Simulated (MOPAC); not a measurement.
# PM6-D3 run of CH5ClFGeN (SMILES [CH3][Ge]([NH2])([F])[Cl])

What is the vertical ionisation energy of CH5ClFGeN at PM6-D3? 

The results are computed with MOPAC 23.2.5.

8 further runs of the same task are left out: 8 set aside as unsound or not needed.

**1. The structure to begin with**

CH5ClFGeN has 10 atoms, charge 0, and is taken as a singlet. As SMILES, `[CH3][Ge]([NH2])([F])[Cl]`. The shape was relaxed beforehand at PM6-D3. This is one conformer, not always the lowest.

Bond lengths: C1–Ge2 1.879 Å, Ge2–N3 1.751 Å, Ge2–F4 1.735 Å, Ge2–Cl5 2.134 Å, C1–H6 1.100 Å, C1–H7 1.099 Å, C1–H8 1.102 Å, N3–H9 1.016 Å, N3–H10 1.013 Å. Some angles: C1–Ge2–N3 117.5°, C1–Ge2–F4 109.3°, C1–Ge2–Cl5 114.0°, N3–Ge2–F4 109.6°, N3–Ge2–Cl5 106.4°, F4–Ge2–Cl5 98.4°, Ge2–C1–H6 112.2°, Ge2–C1–H7 112.7°, Ge2–C1–H8 111.7°, Ge2–N3–H9 120.8°.

**2. The harmonic vibrations at PM6-D3**

Input file ch5clfgen.mop:

```
FORCE THERMO PM6-D3 THREADS=1 AUX(PRECISION=6)
job CH5ClFGeN

C     -1.428116 +1    -0.463517 +1     0.019089 +1
Ge     0.270645 +1     0.234821 +1    -0.377181 +1
N      1.541188 +1    -0.013331 +1     0.801975 +1
F      0.787588 +1    -0.359693 +1    -1.923400 +1
Cl     0.268627 +1     2.320457 +1    -0.831172 +1
H     -1.958094 +1     0.135691 +1     0.773857 +1
H     -1.385052 +1    -1.493488 +1     0.399375 +1
H     -2.076969 +1    -0.489073 +1    -0.871344 +1
H      2.456871 +1     0.409373 +1     0.677171 +1
H      1.657359 +1    -0.885311 +1     1.305254 +1
```

Started as:

```sh
$ mopac ch5clfgen.mop
```

ch5clfgen.out (excerpt; [...] marks lines left out):

```text
MOPAC v23.2.5
PM6-D3 CALCULATION RESULTS
[...]
           Empirical Formula: C H5 N Ge F Cl  =    10 atoms
      MOLECULAR POINT GROUP   :   C1
[...]
 DIPOLE           X         Y         Z       TOTAL
 POINT-CHG.    -3.014     3.294    -0.018     4.465
 HYBRID         0.526     0.107     0.547     0.766
 SUM           -2.488     3.402     0.528     4.247
          GRADIENT NORM =   0.06911
[...]
          ZERO POINT ENERGY      36.813 KCAL/MOL
[...]
 FREQUENCY            51.79         C  1 -- H  6         +33.4% (999.0%)      0.0%
[...]
 FREQUENCY           101.74         N  3 -- H 10         +31.4% (414.0%)      9.4%
[...]
 FREQUENCY          2681.69         C  1 -- H  7         +53.0% ( 75.1%)     98.1%
[...]
 FREQUENCY          2773.02         C  1 -- H  7         +35.3% ( 57.2%)     96.1%
[...]
 FREQUENCY          2798.69         N  3 -- H  9         +58.5% ( 78.2%)     98.4%
[...]
 FREQUENCY          2837.57         N  3 -- H 10         +59.3% ( 75.8%)     98.5%
[...]
   TEMP. (K)   PARTITION FUNCTION   H.O.F.    ENTHALPY  HEAT CAPACITY ENTROPY
                                   KCAL/MOL   CAL/MOLE    CAL/K/MOL  CAL/K/MOL
 298.00  VIB.     0.3101D+03                  3558.1231    20.6680    23.3406
         ROT.     0.2288D+06                   888.2803     2.9808    27.5043
         INT.     0.7096D+08                  4446.4034    23.6488    50.8449
         TRA.     0.1922D+28                  1480.4672     4.9680    41.0811
         TOT.                     -123.226    5926.8706    28.6168    91.9260
 200.00  VIB.     0.3911D+02                  1761.7655    15.8733    16.0945
         ROT.     0.1258D+06                   596.1613     2.9808    26.3156
[...]
           FORCE CONSTANT IN CARTESIAN COORDINATES (Millidynes/A)
    ATOM   CHEMICAL       X               Y               Z
   NUMBER   SYMBOL  FORCE CONSTANT  FORCE CONSTANT  FORCE CONSTANT
      1       C        5.424459        5.851661        5.892651
      2      Ge        5.424350        4.937458        3.679685
      3       N        6.149602        5.834264        1.888962
      4       F        0.586870        1.259588        2.307789
      5      Cl        0.463612        0.738370        1.378222
      6       H        1.124357        0.697421        3.356766
      7       H        1.137819        1.989704        2.049689
      8       H        1.115860        3.366641        0.698623
      9       H        4.366822        0.841800        0.270294
     10       H        1.199565        2.965580        1.264006
[...]
 * JOB ENDED NORMALLY *
[...]
```

Run time: 0.32 s. Hardware: 1 thread of Arm Neoverse N1, shared host.

**3. The doublet cation: a single-point energy at PM6-D3**

Input file run.mop:

```
UHF DOUBLET 1SCF DISP CHARGE=1 PM6-D3 THREADS=1 AUX(PRECISION=6)


C     -1.428116 1    -0.463517 1     0.019089 1
Ge     0.270645 1     0.234821 1    -0.377181 1
N      1.541188 1    -0.013331 1     0.801975 1
F      0.787588 1    -0.359693 1    -1.923400 1
Cl     0.268627 1     2.320457 1    -0.831172 1
H     -1.958094 1     0.135691 1     0.773857 1
H     -1.385052 1    -1.493488 1     0.399375 1
H     -2.076969 1    -0.489073 1    -0.871344 1
H      2.456871 1     0.409373 1     0.677171 1
H      1.657359 1    -0.885311 1     1.305254 1
```

Started as:

```sh
$ mopac run.mop
```

run.out (excerpt; [...] marks lines left out):

```text
MOPAC v23.2.5
PM6-D3 CALCULATION RESULTS
[...]
           Empirical Formula: C H5 N Ge F Cl  =    10 atoms
      MOLECULAR POINT GROUP   :   C1
[...]
     SCF FIELD WAS ACHIEVED
[...]
                              SUM =         97.12997 KCAL/MOL = FINAL HEAT OF FORMATION
          TOTAL ENERGY            =      -1169.40169 EV
          ELECTRONIC ENERGY       =      -3342.24044 EV
          CORE-CORE REPULSION     =       2172.83874 EV
          COSMO AREA              =        130.90 SQUARE ANGSTROMS
          COSMO VOLUME            =        121.62 CUBIC ANGSTROMS
          IONIZATION POTENTIAL    =         15.602447 EV
          ALPHA SOMO LUMO (EV)    =        -15.639 -6.153
          BETA  SOMO LUMO (EV)    =        -15.602 -8.950
          NO. OF ALPHA ELECTRONS  =         16
          NO. OF BETA  ELECTRONS  =         15
          MOLECULAR WEIGHT        =        158.0986         POINT GROUP:  C1
[...]
              NET ATOMIC CHARGES AND DIPOLE CONTRIBUTIONS
  ATOM NO.   TYPE          CHARGE      No. of ELECS.   s-Pop       p-Pop       d-Pop
    1          C          -0.746190        4.7462     1.10449     3.64170
    2         Ge           1.233431        2.7666     1.09008     1.67649
    3          N          -0.133761        5.1338     1.53480     3.59896
    4          F          -0.385217        7.3852     1.96654     5.41868
    5         Cl          -0.221401        7.2214     1.99788     5.21965     0.00388
    6          H           0.227951        0.7720     0.77205
    7          H           0.219132        0.7809     0.78087
    8          H           0.248808        0.7512     0.75119
    9          H           0.281395        0.7186     0.71861
   10          H           0.275852        0.7241     0.72415
 DIPOLE           X         Y         Z       TOTAL
 POINT-CHG.     1.986    -3.932     6.915     8.199
 HYBRID         0.931    -0.038     0.275     0.971
 SUM            2.917    -3.970     7.189     8.715
[...]
                    (S**2)  =    0.762554
[...]
 * JOB ENDED NORMALLY *
[...]
```

It took 0.06 s on 1 thread of Arm Neoverse N1, shared host.

**4. Outcome**

Level: PM6-D3.

```
                                          quantity            value
                  run 2, PM6-D3: heat of formation  -123.2 kcal/mol
         run 2, PM6-D3: lowest harmonic wavenumber          52 cm⁻¹
        run 2, PM6-D3: highest harmonic wavenumber        2838 cm⁻¹
                  run 2, PM6-D3: zero-point energy     154.0 kJ/mol
                      doublet cation: total energy     -42.97472 Eh
        doublet cation: HOMO energy (over α and β)        -15.60 eV
        doublet cation: LUMO energy (over α and β)         -8.95 eV
                 doublet cation: dispersion energy     -7.44 kJ/mol
                 doublet cation: heat of formation    97.1 kcal/mol
                              doublet cation: ⟨S²⟩            0.763
vertical ionisation energy (to the doublet cation)         9.556 eV
```

**Reading.** Removing an electron at fixed nuclei costs 9.56 eV (922 kJ/mol). All 24 modes (run 2, PM6-D3) are real, so the shape is a minimum at this level.
